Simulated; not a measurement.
Input file:

```yaml
crystal:
  lattice:
    - [0.097968, 6.15245, 6.154841]
    - [0.097968, -6.15245, 6.154841]
    - [7.0666, 0.0, 0.0]
  atoms:
    - { symbol: Si, position: [0.15800903, 0.91307038, 0.64524109] }
    - { symbol: Si, position: [0.33655489, 0.06623521, 0.10047867] }
    - { symbol: Si, position: [0.30999822, 0.61360504, 0.84939724] }
    - { symbol: Si, position: [0.14800892, 0.42311973, 0.41364587] }
    - { symbol: Si, position: [0.36254818, 0.17359518, 0.52117251] }
    - { symbol: Si, position: [0.56653724, 0.39223442, 0.73425548] }
    - { symbol: Si, position: [0.12867123, 0.32809094, 1.00586154] }
    - { symbol: Si, position: [0.92110299, 0.13233681, 0.78353701] }
    - { symbol: O, position: [0.77497776, 0.23751126, 0.2230764] }
    - { symbol: O, position: [0.48354242, -0.00712529, -0.00094476] }
    - { symbol: O, position: [0.01275858, 0.75396045, 0.14417446] }
    - { symbol: O, position: [0.48617919, 0.75231944, 0.37543683] }
    - { symbol: O, position: [0.59806999, 0.34799019, 0.95229199] }
    - { symbol: O, position: [0.38531268, 0.14296426, 0.29684447] }
    - { symbol: O, position: [0.90761974, 0.20242236, 0.57512704] }
    - { symbol: O, position: [0.09063514, 0.32512107, 0.23222972] }
    - { symbol: O, position: [0.31503049, 0.01153068, 0.61472239] }
    - { symbol: O, position: [0.21601777, 0.91361427, 0.13544967] }
    - { symbol: O, position: [0.17879999, 0.49272586, 0.92348769] }
    - { symbol: O, position: [0.27242749, 0.54567296, 0.33902949] }
    - { symbol: O, position: [0.2624116, 0.20070587, 0.97186001] }
    - { symbol: O, position: [0.05228421, 1.00239784, 0.79832823] }
    - { symbol: O, position: [0.22529412, 0.29780679, 0.55343252] }
    - { symbol: O, position: [0.43312121, 0.52315485, 0.7157143] }
    - { symbol: Si, position: [0.69440557, 0.38813366, 0.14133989] }
    - { symbol: Si, position: [0.85676705, 0.58110671, 0.60606946] }
    - { symbol: Sn, position: [0.88682019, 0.0718032, 0.35976267] }
    - { symbol: Si, position: [0.6361714, 0.92750952, 0.89864294] }
    - { symbol: Si, position: [0.86298334, 0.68892079, 0.01595387] }
    - { symbol: Si, position: [0.63456256, 0.81588894, 0.48426956] }
    - { symbol: Si, position: [0.43384108, 0.60595702, 0.25392694] }
    - { symbol: O, position: [0.2235869, 0.75039875, 0.7338239] }
    - { symbol: O, position: [0.00972597, 0.51099158, 0.51480349] }
    - { symbol: O, position: [0.51431936, 0.24140411, 0.618917] }
    - { symbol: O, position: [0.97135584, 0.27399478, 0.91283276] }
    - { symbol: O, position: [0.04708347, 0.91815002, 0.46194968] }
    - { symbol: O, position: [0.90388946, 0.67502808, 0.7943437] }
    - { symbol: O, position: [0.40664814, 0.6609507, 0.03569049] }
    - { symbol: O, position: [0.59353033, 0.83708527, 0.70792771] }
    - { symbol: O, position: [0.82475222, 0.5226417, 0.10310814] }
    - { symbol: O, position: [0.7283756, 0.45423699, 0.65391327] }
    - { symbol: O, position: [0.68779223, 0.9762157, 0.39290725] }
    - { symbol: O, position: [0.75889867, 0.06278188, 0.85730959] }
    - { symbol: O, position: [0.77827878, 0.69944703, 0.45996704] }
    - { symbol: O, position: [0.56193579, 0.4702387, 0.27298395] }
    - { symbol: O, position: [0.72210806, 0.80786651, 0.04210704] }
    - { symbol: O, position: [1.05137763, -0.08715484, 0.11308728] }
basis:
  ecutwfc: 500.0
kpoints:
  mp_grid: { grid: [1, 1, 2] }
hamiltonian:
  xc: r2scan
  pseudopotentials: { kind: paw, paw: { folder: soft_1 } }
scf:
  occupations: { method: fermi_dirac, width: 0.02 }
  lower_state_search: "off"
neb:
  images: 7
  f_tol: 0.03
  initial_path: idpp
  max_iterations: 9
  final_atoms:
    - { symbol: Si, position: [0.18023715, 0.8845754, 0.67198379] }
    - { symbol: Si, position: [0.34777302, 0.07601648, 0.11042332] }
    - { symbol: Si, position: [0.34160575, 0.60001437, 0.85405401] }
    - { symbol: Si, position: [0.14413245, 0.42496769, 0.38480305] }
    - { symbol: Si, position: [0.36826652, 0.16920681, 0.50849705] }
    - { symbol: Si, position: [0.57694347, 0.37108717, 0.74317524] }
    - { symbol: Si, position: [0.14559681, 0.324419, 0.9663894] }
    - { symbol: Si, position: [0.94511294, 0.10047406, 0.75000194] }
    - { symbol: O, position: [0.75065443, 0.24532535, 0.26866335] }
    - { symbol: O, position: [0.48394693, -0.01032574, -0.00971301] }
    - { symbol: O, position: [-0.01827308, 0.76435601, 0.13368112] }
    - { symbol: O, position: [0.49672316, 0.76320466, 0.36647625] }
    - { symbol: O, position: [0.58929701, 0.33428598, 0.97005219] }
    - { symbol: O, position: [0.43560298, 0.14448724, 0.29525329] }
    - { symbol: O, position: [0.94859279, 0.10469232, 0.52225523] }
    - { symbol: O, position: [0.09083606, 0.35217554, 0.18462331] }
    - { symbol: O, position: [0.2967515, 0.01531458, 0.594481] }
    - { symbol: O, position: [0.19275663, 0.99679322, 0.19051179] }
    - { symbol: O, position: [0.19793226, 0.48648826, 0.87799287] }
    - { symbol: O, position: [0.25893879, 0.5685348, 0.35264721] }
    - { symbol: O, position: [0.29356461, 0.21336056, 0.96727075] }
    - { symbol: O, position: [0.05995705, 0.96404975, 0.82064777] }
    - { symbol: O, position: [0.23501203, 0.29827839, 0.50721496] }
    - { symbol: O, position: [0.46959949, 0.52207281, 0.71630331] }
    - { symbol: Si, position: [0.66177511, 0.40526884, 0.15489594] }
    - { symbol: Si, position: [0.85957799, 0.54891044, 0.61962426] }
    - { symbol: Sn, position: [0.98996008, -0.06213101, 0.31397807] }
    - { symbol: Si, position: [0.63677378, 0.94045612, 0.87435432] }
    - { symbol: Si, position: [0.85558736, 0.683223, 0.01097108] }
    - { symbol: Si, position: [0.65526242, 0.82006877, 0.4626314] }
    - { symbol: Si, position: [0.4272341, 0.61053595, 0.27692194] }
    - { symbol: O, position: [0.28678784, 0.76037609, 0.77343274] }
    - { symbol: O, position: [-0.00606313, 0.47947964, 0.49274797] }
    - { symbol: O, position: [0.50877229, 0.2251765, 0.63792604] }
    - { symbol: O, position: [1.00706332, 0.25829989, 0.84313828] }
    - { symbol: O, position: [0.0830253, 0.80719127, 0.50826516] }
    - { symbol: O, position: [0.9217677, 0.6266502, 0.80902838] }
    - { symbol: O, position: [0.4243903, 0.63118835, 0.05162456] }
    - { symbol: O, position: [0.600894, 0.90013112, 0.65730336] }
    - { symbol: O, position: [0.79485025, 0.52553446, 0.11730318] }
    - { symbol: O, position: [0.74732223, 0.40460813, 0.66672226] }
    - { symbol: O, position: [0.75558739, 0.93211245, 0.32823604] }
    - { symbol: O, position: [0.7756426, 0.07003139, 0.85449828] }
    - { symbol: O, position: [0.75986881, 0.67126058, 0.50349161] }
    - { symbol: O, position: [0.54101511, 0.46164862, 0.31184038] }
    - { symbol: O, position: [0.70532933, 0.78860241, -0.02554822] }
    - { symbol: O, position: [0.85250398, 0.192271, 0.15591655] }
  order_check: false
```

Command:

```bash
$ dft run input.yaml --threads 4 --pin off --max-ram 10240MiB --backend cpu --events-out ev --progress --plain --runs-dir out
```

Hardware: 4 threads of Arm Neoverse V1, with other jobs on the host.

Task: Roughly how long does this run take, and how much memory?

Result: 48 min, with a peak of 6.1 GiB, for 9 band iterations.
